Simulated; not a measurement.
# HfB2: one candidate structure

Where does HfB2 go from the start given, B2Ru type (Pmmn, No. 59)?

Method: DFT PBE, scalar-relativistic, plane waves, PAW.

## Step 1: Starting point

The structure is orthorhombic, space group Pmmn (No. 59). Conventional cell: a = 2.978 Å, b = 4.829 Å, c = 4.205 Å, α = 90.00°, β = 90.00°, γ = 90.00°. Hf (site symmetry mm2) has 8 B at 2.25 to 2.34 Å as nearest neighbours. B (site symmetry m) is surrounded by 3 B at 1.84 to 1.98 Å and 4 Hf at 2.25 to 2.34 Å.

As a file:

```
Hf B
1.0
     2.97844    0.00000    0.00000
     0.00000    4.82892    0.00000
     0.00000    0.00000    4.20517
Hf B
2 4
Direct
  0.00000 0.00000 0.84920
  0.50000 0.50000 0.15080
  0.00000 0.80900 0.36100
  0.00000 0.19100 0.36100
  0.50000 0.30900 0.63900
  0.50000 0.69100 0.63900
```

## Step 2: Probe: one point at the start

Contents of input.yaml:

```yaml
crystal:
  lattice:
    - [2.9784426882, 0.0, 0.0]
    - [0.0, 4.8289236602, 0.0]
    - [0.0, 0.0, 4.2051660292]
  atoms:
    - { symbol: Hf, position: [0.0, 0.0, 0.8492] }
    - { symbol: Hf, position: [0.5, 0.5, 0.1508] }
    - { symbol: B, position: [0.0, 0.809, 0.361] }
    - { symbol: B, position: [0.0, 0.191, 0.361] }
    - { symbol: B, position: [0.5, 0.309, 0.639] }
    - { symbol: B, position: [0.5, 0.691, 0.639] }
basis:
  ecutwfc: 420
kpoints:
  mp_grid: { grid: [6, 4, 4] }
hamiltonian:
  xc: pbe
scf:
  occupations: { method: gaussian, width: 0.1 }
  lower_state_search: "off"
output:
  forces: true
  stress: true
  eigenvalues: true
```

On the command line:

```
dft run input.yaml --threads 1 --pin off --max-ram 2560MiB --backend cpu --events-out ev --progress --plain --runs-dir out
```

Output (excerpt; [...] marks lines left out):

```text
Warning: RAYON_NUM_THREADS=1 ignored (pool sized by the plan → 1); use --threads N
[...]
Pseudopotentials: kind: paw
Pseudopotential: Hf, paw, valence charge 26, recommended cutoff 420 eV (normal), Hf.paw
Pseudopotential: B, paw, valence charge 3, recommended cutoff 420 eV (normal), B.paw
Functional definition: PBE
[...]
Crystal: 6 atoms, lattice volume = 60.482 Å³
Basis set: ecut = 420 eV, 1171 PW (Γ), exchange–correlation on 40×72×60 points (8 copies of the dense FFT grid, shifted against one another)
Bands: 39, of which v1, the nominal top of the filled ones, is band 32 counted from 1 (31 counted from 0)
Symmetry: 8 space group operations
Space group: Pmmn (ITA 59), of the structure as read, at distance tolerance 3.9e-5 Å
k-points: 36 of 96
[...]
SCF iter   1: F=—  HF=-32065.022451 eV  |F-HF|=—  |Δ(HF+E_count)|=         —  Δρ=8.96e-3  dr2=7.40e-2  ethr=1.77e-3  ⟨swp⟩=5.8  Hψ=4760  notcnv=0  defer=8
[...]
SCF iter   7: F=-32065.006659 eV  HF=-32065.006659 eV  |F-HF|=8.09e-9  |Δ(HF+E_count)|=   6.27e-8  Δρ=4.59e-6  dr2=8.47e-9  ethr=1.56e-10  ⟨swp⟩=7.2  Hψ=6004  notcnv=0
[...]
SCF converged after 7 iterations
Free energy (F): -32065.006659 eV
[...]
E sigma→0 (E₀):  -32065.001309 eV
Entropy (-TS):   -0.010700 eV (-1.783 meV/atom)
Fermi energy:    18.594660 eV
[...]
--- Forces (eV/Å), atoms counted from 1 ---
  atom   1  Hf     0.00000000     0.00000000     2.35997016
  atom   2  Hf     0.00000000    -0.00000000    -2.35997016
  atom   3  B      0.00000000     0.84949354     1.99078214
  atom   4  B      0.00000000    -0.84949354     1.99078214
  atom   5  B      0.00000000     0.84949354    -1.99078214
  atom   6  B      0.00000000    -0.84949354    -1.99078214
[...]
--- Stress (GPa, compression-positive) ---
       43.384887      -0.000000      -0.000000
       -0.000000      42.306812       0.000000
       -0.000000       0.000000      49.224553
  P = ⅓ Tr σ = 44.9721 GPa (449.721 kbar)
--- Band table (eV; the first three rows and the last of 36) ---
[...]
```

Run time: 11 s. Hardware: 1 thread of an x86-64 CPU, shared host; peak memory 0.38 GiB.

Read-out: pressure 45.0 GPa, largest force 2.36 eV/Å, gap on this mesh none (metal). Stress or forces are large, so a loose relaxation on a coarse mesh comes first.

## Step 3: Rough relaxation on the coarse mesh

Edit input.yaml of step 2 so:

```diff
@@ -25 +25,6 @@
   eigenvalues: true
+relax:
+  adjacent_minimum: "off"
+  f_tol: 0.04
+  max_steps: 70
+  cell: { stress_tol: 0.4 }
```

On the command line:

```
dft run input.yaml --threads 1 --pin off --max-ram 2560MiB --backend cpu --events-out ev --progress --plain --runs-dir out
```

Output:

```text
Warning: RAYON_NUM_THREADS=1 ignored (pool sized by the plan → 1); use --threads N
Engine: dft, x86_64-unknown-linux-gnu
Pseudopotentials: kind: paw
Pseudopotential: Hf, paw, valence charge 26, recommended cutoff 420 eV (normal), Hf.paw
Pseudopotential: B, paw, valence charge 3, recommended cutoff 420 eV (normal), B.paw
Functional definition: PBE
  parameter kappa = 0.804
  parameter beta = 0.06672455060314922
  exchange = pbe_x(kappa = kappa, mu = beta*pi^2/3)
  correlation = pbe_c(beta = beta)
Crystal: 6 atoms, lattice volume = 60.482 Å³
Basis set: ecut = 420 eV, 1171 PW (Γ), exchange–correlation on 40×72×60 points (8 copies of the dense FFT grid, shifted against one another)
Bands: 39, of which v1, the nominal top of the filled ones, is band 32 counted from 1 (31 counted from 0)
Symmetry: 8 space group operations
Space group: Pmmn (ITA 59), of the structure as read, at distance tolerance 3.9e-5 Å
k-points: 36 of 96
Non-local potential: Hf, projectors of the file, l = 0: 3, l = 1: 2, l = 2: 2, l = 3: 3
Non-local potential: B, projectors of the file, l = 0: 2, l = 1: 2, l = 2: 1
PAW form: soft (Blöchl's): semilocal exchange-correlation on the pseudo side does not see the compensation charge
PAW one-centre angular grid: Hf, 590 points (default); XC on 64 Gauss nodes
PAW one-centre angular grid: B, 110 points (default); XC on 64 Gauss nodes
Initial density: superposition of atomic densities (neutral atoms: chi_scale 0, normalization atom), corrected by the library's trained network
Initial wavefunctions: pseudopotential atomic-orbital guess
Functional: x = pbe(κ = 0.804, μ = 0.2195149727645171), c = pbe(β = 0.06672455060314922)
SCF iter   1: F=—  HF=-32065.022481 eV  |F-HF|=—  |Δ(HF+E_count)|=         —  Δρ=8.96e-3  dr2=7.39e-2  ethr=1.77e-3  ⟨swp⟩=5.8  Hψ=4748  notcnv=0  defer=8
preconditioner: auto → Kerker (q_TF=auto, 2.754 Å⁻¹)  [metal: Δε(μ)=0.075 eV  Ē_g=16.094 eV  σ=0.100 eV  W_gap=0.39  n_scr=20 (ndim 8)  ℏωp=37.0 eV  f_vac=0.000  D(μ)=2.21/eV (n_scr^D=14)]
SCF iter   2: F=—  HF=-32065.010263 eV  |F-HF|=—  |Δ(HF+E_count)|=   1.22e-2  Δρ=4.79e-3  dr2=1.84e-2  ethr=1.16e-4  ⟨swp⟩=1.8  Hψ=1818  notcnv=0  defer=13
preconditioner: auto → Resta (q_TF=auto, 2.754 Å⁻¹)  ε∞=6.3  [insulator: Δε(μ)=0.108 eV  Ē_g=16.125 eV  σ=0.100 eV  W_gap=0.53  n_scr=20 (ndim 8)  ℏωp=37.0 eV  f_vac=0.000  D(μ)=2.14/eV (n_scr^D=14)  ε∞_Penn≈6.3]
SCF iter   3: F=—  HF=-32065.007163 eV  |F-HF|=—  |Δ(HF+E_count)|=   3.10e-3  Δρ=8.41e-4  dr2=4.42e-4  ethr=2.87e-5  ⟨swp⟩=2.9  Hψ=2231  notcnv=0  defer=13
SCF iter   4: F=—  HF=-32065.006704 eV  |F-HF|=—  |Δ(HF+E_count)|=   4.60e-4  Δρ=5.58e-4  dr2=1.53e-4  ethr=6.90e-7  ⟨swp⟩=2.1  Hψ=2499  notcnv=0  defer=13
SCF iter   5: F=—  HF=-32065.006687 eV  |F-HF|=—  |Δ(HF+E_count)|=   1.63e-5  Δρ=1.36e-4  dr2=1.12e-5  ethr=2.39e-7  ⟨swp⟩=2.0  Hψ=2208  notcnv=0  defer=13
SCF iter   6: F=—  HF=-32065.006659 eV  |F-HF|=—  |Δ(HF+E_count)|=   2.81e-5  Δρ=3.05e-5  dr2=4.73e-7  ethr=1.75e-8  ⟨swp⟩=2.0  Hψ=2485  notcnv=0  defer=14
SCF iter   7: F=-32065.006659 eV  HF=-32065.006659 eV  |F-HF|=8.80e-9  |Δ(HF+E_count)|=   6.14e-8  Δρ=4.57e-6  dr2=8.37e-9  ethr=1.56e-10  ⟨swp⟩=9.8  Hψ=6426  notcnv=0
SCF 1 converged in 7 iterations: F = -32065.006659 eV  dr2 = 8.37e-9
relax step   1: F+E_penalty+E_count = -32065.00665924 eV  Δ(F+E_penalty+E_count) = +0.000e0 eV  max|allowed force component| = 2.360e0 eV/Å  Δτ_max = 0.0000 Å  P = +44.972 GPa  Ω = 60.482 Å³  (7 SCF iters, dr2 threshold 1.00e-7 eV, accepted)
Crystal: 6 atoms, lattice volume = 68.661 Å³
Basis set: ecut = 420 eV, 1341 PW (Γ), exchange–correlation on 40×72×60 points (8 copies of the dense FFT grid, shifted against one another)
Initial density: handed on by an earlier stage of this run
Initial wavefunctions: those handed on with the density
iter 1 solved again at ethr=3.03e-4 eV; its pass at ethr=3.10e-3 eV (dr2=1.94e-1 eV) is discarded
SCF iter   1: F=—  HF=-32067.020407 eV  |F-HF|=—  |Δ(HF+E_count)|=         —  Δρ=1.69e-2  dr2=1.94e-1  ethr=3.03e-4  ⟨swp⟩=1.3  Hψ=8302  notcnv=0
preconditioner: auto → Kerker (q_TF=auto, 2.697 Å⁻¹)  [metal: Δε(μ)=0.044 eV  Ē_g=16.092 eV  σ=0.100 eV  W_gap=0.24  n_scr=20 (ndim 8)  ℏωp=34.7 eV  f_vac=0.000  D(μ)=2.96/eV (n_scr^D=28)]
SCF iter   2: F=—  HF=-32066.984565 eV  |F-HF|=—  |Δ(HF+E_count)|=   3.58e-2  Δρ=1.02e-2  dr2=7.93e-2  ethr=3.03e-4  ⟨swp⟩=1.9  Hψ=1561  notcnv=0
SCF iter   3: F=—  HF=-32066.971566 eV  |F-HF|=—  |Δ(HF+E_count)|=   1.30e-2  Δρ=2.54e-3  dr2=5.65e-3  ethr=1.24e-4  ⟨swp⟩=2.0  Hψ=2505  notcnv=0
SCF iter   4: F=—  HF=-32066.963813 eV  |F-HF|=—  |Δ(HF+E_count)|=   7.75e-3  Δρ=1.78e-3  dr2=3.15e-3  ethr=8.82e-6  ⟨swp⟩=2.0  Hψ=2558  notcnv=0
SCF iter   5: F=—  HF=-32066.963235 eV  |F-HF|=—  |Δ(HF+E_count)|=   5.79e-4  Δρ=5.25e-4  dr2=2.17e-4  ethr=4.93e-6  ⟨swp⟩=2.9  Hψ=2568  notcnv=0
SCF iter   6: F=—  HF=-32066.963251 eV  |F-HF|=—  |Δ(HF+E_count)|=   1.65e-5  Δρ=2.12e-4  dr2=3.86e-5  ethr=3.39e-7  ⟨swp⟩=2.1  Hψ=2480  notcnv=0
SCF iter   7: F=—  HF=-32066.963243 eV  |F-HF|=—  |Δ(HF+E_count)|=   8.63e-6  Δρ=5.01e-5  dr2=1.78e-6  ethr=6.03e-8  ⟨swp⟩=2.0  Hψ=2262  notcnv=0
SCF iter   8: F=—  HF=-32066.963244 eV  |F-HF|=—  |Δ(HF+E_count)|=   1.60e-6  Δρ=1.80e-5  dr2=2.24e-7  ethr=9.37e-10  ⟨swp⟩=7.4  Hψ=6646  notcnv=0
SCF iter   9: F=-32066.963244 eV  HF=-32066.963244 eV  |F-HF|=1.54e-9  |Δ(HF+E_count)|=   1.27e-7  Δρ=3.81e-6  dr2=6.10e-9  ethr=3.49e-10  ⟨swp⟩=4.0  Hψ=5007  notcnv=0
the search or the solves at the SCF's close seem to have found levels that the self-consistency loop had missed (the run counts 1). By its estimate they hold under 1e-12 electrons; where the run keeps them, the occupations were computed again with them
SCF 2 converged in 9 iterations: F = -32066.963244 eV  dr2 = 6.10e-9
relax step   2: F+E_penalty+E_count = -32066.96324414 eV  Δ(F+E_penalty+E_count) = -1.957e0 eV  max|allowed force component| = 8.838e-1 eV/Å  Δτ_max = 0.0882 Å  P = +8.010 GPa  Ω = 68.661 Å³  energy of the carried Pulay correction = -9.570e-3 eV  (9 SCF iters, dr2 threshold 6.00e-7 eV, accepted)
Crystal: 6 atoms, lattice volume = 70.880 Å³
Basis set: ecut = 420 eV, 1385 PW (Γ), exchange–correlation on 40×72×60 points (8 copies of the dense FFT grid, shifted against one another)
iter 1 solved again at ethr=8.26e-5 eV; its pass at ethr=3.10e-3 eV (dr2=5.29e-2 eV) is discarded
SCF iter   1: F=—  HF=-32067.221310 eV  |F-HF|=—  |Δ(HF+E_count)|=         —  Δρ=8.81e-3  dr2=5.39e-2  ethr=8.26e-5  ⟨swp⟩=2.1  Hψ=7949  notcnv=0
preconditioner: auto → Kerker (q_TF=auto, 2.682 Å⁻¹)  [metal: Δε(μ)=0.011 eV  Ē_g=15.963 eV  σ=0.100 eV  W_gap=0.06  n_scr=20 (ndim 8)  ℏωp=34.2 eV  f_vac=0.000  D(μ)=3.23/eV (n_scr^D=34)]
SCF iter   2: F=—  HF=-32067.212464 eV  |F-HF|=—  |Δ(HF+E_count)|=   8.85e-3  Δρ=4.95e-3  dr2=1.57e-2  ethr=8.26e-5  ⟨swp⟩=1.9  Hψ=1862  notcnv=0
SCF iter   3: F=—  HF=-32067.210202 eV  |F-HF|=—  |Δ(HF+E_count)|=   2.26e-3  Δρ=1.06e-3  dr2=9.06e-4  ethr=2.45e-5  ⟨swp⟩=2.0  Hψ=2282  notcnv=0
SCF iter   4: F=—  HF=-32067.209135 eV  |F-HF|=—  |Δ(HF+E_count)|=   1.07e-3  Δρ=7.09e-4  dr2=5.29e-4  ethr=1.42e-6  ⟨swp⟩=2.0  Hψ=2583  notcnv=0
SCF iter   5: F=—  HF=-32067.209043 eV  |F-HF|=—  |Δ(HF+E_count)|=   9.20e-5  Δρ=1.81e-4  dr2=3.20e-5  ethr=8.26e-7  ⟨swp⟩=2.0  Hψ=1768  notcnv=0
SCF iter   6: F=—  HF=-32067.209038 eV  |F-HF|=—  |Δ(HF+E_count)|=   5.28e-6  Δρ=8.02e-5  dr2=4.75e-6  ethr=5.00e-8  ⟨swp⟩=2.0  Hψ=2542  notcnv=0
SCF iter   7: F=-32067.209038 eV  HF=-32067.209038 eV  |F-HF|=5.94e-8  |Δ(HF+E_count)|=   7.82e-9  Δρ=1.83e-5  dr2=2.49e-7  ethr=9.37e-10  ⟨swp⟩=4.6  Hψ=6458  notcnv=0
SCF 3 converged in 7 iterations: F = -32067.209038 eV  dr2 = 2.49e-7
relax step   3: F+E_penalty+E_count = -32067.20903796 eV  Δ(F+E_penalty+E_count) = -2.458e-1 eV  max|allowed force component| = 3.096e-1 eV/Å  Δτ_max = 0.0478 Å  P = -0.827 GPa  Ω = 70.880 Å³  energy of the carried Pulay correction = -1.196e-2 eV  (7 SCF iters, dr2 threshold 6.00e-7 eV, accepted)
[... 13 lines left out ...]
relax step   4: F+E_penalty+E_count = -32067.22516578 eV  Δ(F+E_penalty+E_count) = -1.613e-2 eV  max|allowed force component| = 3.378e-1 eV/Å  Δτ_max = 0.0419 Å  P = +2.238 GPa  Ω = 69.590 Å³  energy of the carried Pulay correction = -1.058e-2 eV  (8 SCF iters, dr2 threshold 6.00e-7 eV, accepted)
[... 12 lines left out ...]
relax step   5: F+E_penalty+E_count = -32067.24058709 eV  Δ(F+E_penalty+E_count) = -1.542e-2 eV  max|allowed force component| = 8.184e-2 eV/Å  Δτ_max = 0.0107 Å  P = +0.009 GPa  Ω = 70.278 Å³  energy of the carried Pulay correction = -1.132e-2 eV  (7 SCF iters, dr2 threshold 6.00e-7 eV, accepted)
[... 10 lines left out ...]
relax step   6: F+E_penalty+E_count = -32067.24087266 eV  Δ(F+E_penalty+E_count) = -2.856e-4 eV  max|allowed force component| = 6.172e-2 eV/Å  Δτ_max = 0.0096 Å  P = -0.077 GPa  Ω = 70.251 Å³  energy of the carried Pulay correction = -1.129e-2 eV  (6 SCF iters, dr2 threshold 4.19e-7 eV, accepted)
[... 9 lines left out ...]
relax step   7: F+E_penalty+E_count = -32067.24156556 eV  Δ(F+E_penalty+E_count) = -6.929e-4 eV  max|allowed force component| = 3.376e-3 eV/Å  Δτ_max = 0.0053 Å  P = +0.003 GPa  Ω = 70.237 Å³  energy of the carried Pulay correction = -1.128e-2 eV  (5 SCF iters, dr2 threshold 2.38e-7 eV, accepted)
Basis set: ecut = 420 eV, 1361 PW (Γ), exchange–correlation on 48×72×64 points (8 copies of the dense FFT grid, shifted against one another)
Initial wavefunctions: pseudopotential atomic-orbital guess (no wavefunctions were taken with the density)
iter 1 solved again at ethr=1.27e-7 eV; its pass at ethr=3.10e-3 eV (dr2=8.15e-5 eV) is discarded
SCF iter   1: F=—  HF=-32067.259607 eV  |F-HF|=—  |Δ(HF+E_count)|=         —  Δρ=4.29e-4  dr2=2.06e-5  ethr=1.27e-7  ⟨swp⟩=3.0  Hψ=7881  notcnv=0
preconditioner: auto → Kerker (q_TF=auto, 2.686 Å⁻¹)  [metal: Δε(μ)=0.018 eV  Ē_g=15.940 eV  σ=0.100 eV  W_gap=0.10  n_scr=20 (ndim 8)  ℏωp=34.3 eV  f_vac=0.000  D(μ)=3.35/eV (n_scr^D=34)]
SCF iter   2: F=—  HF=-32067.259672 eV  |F-HF|=—  |Δ(HF+E_count)|=   6.49e-5  Δρ=2.35e-4  dr2=5.44e-6  ethr=3.22e-8  ⟨swp⟩=2.0  Hψ=2554  notcnv=0
SCF iter   3: F=—  HF=-32067.259683 eV  |F-HF|=—  |Δ(HF+E_count)|=   1.11e-5  Δρ=1.23e-4  dr2=1.35e-6  ethr=8.50e-9  ⟨swp⟩=2.0  Hψ=2265  notcnv=0
SCF iter   4: F=—  HF=-32067.259689 eV  |F-HF|=—  |Δ(HF+E_count)|=   6.17e-6  Δρ=9.88e-6  dr2=3.77e-8  ethr=2.11e-9  ⟨swp⟩=2.1  Hψ=2339  notcnv=0
SCF iter   5: F=-32067.259689 eV  HF=-32067.259689 eV  |F-HF|=3.27e-11  |Δ(HF+E_count)|=   1.90e-8  Δρ=1.93e-6  dr2=1.91e-9  ethr=6.00e-12  ⟨swp⟩=3.1  Hψ=6030  notcnv=0
SCF 8 converged in 5 iterations: F = -32067.259689 eV  dr2 = 1.91e-9
relax step   8: F+E_penalty+E_count = -32067.25968898 eV  Δ(F+E_penalty+E_count) = -1.812e-2 eV  max|allowed force component| = 4.561e-3 eV/Å  Δτ_max = 0.0000 Å  P = +0.228 GPa  Ω = 70.237 Å³  stress off target by 3.62e-1 GPa  SCF on the basis re-selected at this cell (its energy is not comparable with the rows above)  (5 SCF iters)
basis re-selected at this cell: Δ(F+E_penalty+E_count) = -1.812e-2 eV, ΔP = +0.226 GPa vs the last step (what re-selecting the basis moved, of the pressure what is left beyond the Pulay correction that the steps carried, after the strain that the cell walked since its last selection, with what the two solves' SCF thresholds leave and, on support functions, any second-order correction that the steps lacked; it is no measure of the basis error at this ecutwfc). The dense FFT grid was sized anew with the basis: this SCF ran on 24×36×32 points, the steps before it on 20×36×30, so part of this shift can come from that change (see relax.cell in the input reference). This SCF's stress stands 3.62e-1 GPa from its target on what of the cell is left free (relax.cell.stress_tol is 4.00e-1 GPa) and its largest allowed force component is 4.56e-3 eV/Å (relax.f_tol is 4.00e-2 eV/Å): within both
SCF converged after 5 iterations
Free energy (F): -32067.259689 eV
Harris-Foulkes:  -32067.259689 eV  (|F-HF|=3.27e-11)
Internal energy: -32067.242917 eV  (E = F + TS)
E sigma→0 (E₀):  -32067.251303 eV
Entropy (-TS):   -0.016772 eV (-2.795 meV/atom)
Fermi energy:    15.776280 eV
--- Per-component energies (eV) ---
  E_band       = 28.486973
  E_kinetic    = 1038.357131
  E_local      = -11902.866361  (includes V_loc(G=0)·N_el)
  E_nonlocal   = -2441.075802
  E_hartree    = 5594.387972
  E_xc         = -728.571623
  E_vxc        = -684.989780  (∫ρ·V_xc dr)
  E_paw        = -14171.441722  (= ΣΔE_a)
  E_vpaw       = 2830.285205  (= ΣTr[D̂ρ^β])
  E_aug_tail   = -0.000014  (compensation charges beyond the density's cutoff)
  E_ewald      = -9456.032499
  E_smearing   = -0.016772  (= −TS)
  E_closure    = 0.000000  (closes the sum)
  Σ components = -32067.259689   (vs F -32067.259689, Δ=0.00e0)
--- Forces (eV/Å), atoms counted from 1 ---
  atom   1  Hf     0.00000000     0.00000000    -0.00456077
  atom   2  Hf    -0.00000000    -0.00000000     0.00456077
  atom   3  B     -0.00000000     0.00293647     0.00179055
  atom   4  B     -0.00000000    -0.00293647     0.00179055
  atom   5  B      0.00000000     0.00293647    -0.00179055
  atom   6  B      0.00000000    -0.00293647    -0.00179055
  max |Σ_I F_I| component: 8.67e-19 eV/Å
--- Stress (GPa, compression-positive) ---
        0.181831      -0.000000      -0.000000
       -0.000000       0.141341      -0.000000
       -0.000000      -0.000000       0.361507
  P = ⅓ Tr σ = 0.2282 GPa (2.282 kbar)
--- Band table (eV; the first three rows and the last of 36) ---
  k-point 0: bands = ["-45.2488", "-45.2016", "-14.3107", "-13.9562", "-13.9392", "-13.7970", "-13.7202", "-13.6406", "4.5090", "4.7531", "4.7928", "4.7993", "4.8017", "4.8041", "4.8323", "4.8326", "4.8450", "4.8487", "4.8569", "4.8592", "4.8599", "4.8611", "4.8728", "8.8192", "9.2267", "12.1440", "12.3748", "13.2289", "15.0577", "15.1521", "15.3491", "15.7254", "16.1390", "18.2192", "19.5930", "20.6611", "21.0625", "21.6917", "21.8174"]
  k-point 1: bands = ["-45.2487", "-45.2016", "-14.3073", "-13.9650", "-13.9479", "-13.7954", "-13.7239", "-13.6414", "4.7528", "4.7843", "4.7931", "4.7999", "4.8032", "4.8325", "4.8335", "4.8362", "4.8430", "4.8448", "4.8600", "4.8631", "4.8661", "4.8695", "5.0140", "8.9068", "9.1394", "10.5307", "13.3671", "13.9765", "14.6305", "14.7739", "15.3819", "16.0807", "16.5061", "18.0960", "19.3990", "19.8592", "20.0663", "20.8449", "21.5666"]
  k-point 2: bands = ["-45.2486", "-45.2017", "-14.3038", "-13.9739", "-13.9564", "-13.7937", "-13.7276", "-13.6423", "4.7526", "4.7933", "4.7934", "4.8004", "4.8021", "4.8327", "4.8351", "4.8371", "4.8404", "4.8430", "4.8603", "4.8648", "4.8683", "4.8735", "5.6909", "8.5327", "8.6504", "10.7164", "13.3488", "13.7090", "14.4754", "14.5402", "16.0227", "17.3015", "17.3563", "17.9177", "18.0199", "18.3564", "19.0772", "19.7298", "22.2289"]
  k-point 35: bands = ["-45.1955", "-45.1955", "-14.3780", "-14.3780", "-13.8954", "-13.8954", "-13.8510", "-13.8510", "4.7728", "4.7728", "4.8111", "4.8111", "4.8150", "4.8150", "4.8308", "4.8308", "4.8336", "4.8336", "4.8622", "4.8622", "4.8682", "4.8682", "9.1907", "9.1907", "9.2149", "9.2149", "11.8968", "11.8968", "15.2265", "15.2265", "15.3183", "15.3183", "16.9994", "16.9994", "17.0319", "17.0319", "20.4938", "20.4938", "23.0778"]
--- Relaxed structure (7 steps of the walk, 7 accepted, 1 SCFs on fresh bases) ---
  F+E_penalty+E_count = -32067.25968898 eV   max|allowed force component| = 4.561e-3 eV/Å   (the final SCF, on the basis selected at the relaxed cell)
  cell:  # Å, volume = 70.2371 Å³
    - [3.0846206638196785, 1.5636489807688173e-32, 4.968604237956989e-33]
    - [2.5351307209625686e-32, 5.041417983035328, 3.164835786284258e-17]
    - [7.015010171850211e-33, 2.7560303026053287e-17, 4.516602124543416]
  atoms:
    - { symbol: Hf, position: [-5.3885261135995026e-36, 1.7223318668607944e-18, 0.8821970819426359] }
    - { symbol: Hf, position: [0.49999999999999994, 0.5, 0.11780291805736398] }
    - { symbol: B, position: [-5.388526113597792e-36, 0.8152162602279054, 0.39957455487996557] }
    - { symbol: B, position: [2.6942630568002645e-36, 0.18478373977209445, 0.39957455487996557] }
    - { symbol: B, position: [0.49999999999999994, 0.31521626022790544, 0.6004254451200344] }
    - { symbol: B, position: [0.49999999999999994, 0.6847837397720944, 0.6004254451200344] }
```

It took 1.8 min on 1 thread of an x86-64 CPU, shared host; peak memory 0.42 GiB.

Relaxation path:

| step | E - E(step 1) (eV/cell) | largest force component (eV/Å) | pressure (GPa) | volume (Å³) |
| --- | --- | --- | --- | --- |
| 1 | 0.0000 | 2.3600 | 44.97 | 60.48 |
| 2 | -1.9566 | 0.8838 | 8.01 | 68.66 |
| 3 | -2.2024 | 0.3096 | -0.83 | 70.88 |
| 4 | -2.2185 | 0.3378 | 2.24 | 69.59 |
| 5 | -2.2339 | 0.0818 | 0.01 | 70.28 |
| 6 | -2.2342 | 0.0617 | -0.08 | 70.25 |
| 7 | -2.2349 | 0.0034 | 0.00 | 70.24 |
| 8 | -2.2530 | 0.0046 | 0.23 | 70.24 |

Step 1 is the start. Step 8 repeats the geometry before it on a plane-wave basis chosen anew for that cell, so its energy need not be comparable with the rows above.

|  | before | after | change |
| --- | --- | --- | --- |
| a (Å) | 2.978 | 3.085 | +3.6 % |
| b (Å) | 4.829 | 5.041 | +4.4 % |
| c (Å) | 4.205 | 4.517 | +7.4 % |
| volume (Å³/atom) | 10.08 | 11.71 | +16.1 % |
| shortest distance (Å) | 1.845 | 1.863 | +1.0 % |
| space group (0.01 Å) | Pmmn | Pmmn | same |

The run keeps the 8 symmetry operations of the start, so it could not have lowered the symmetry.

[end of part 1 of 2]
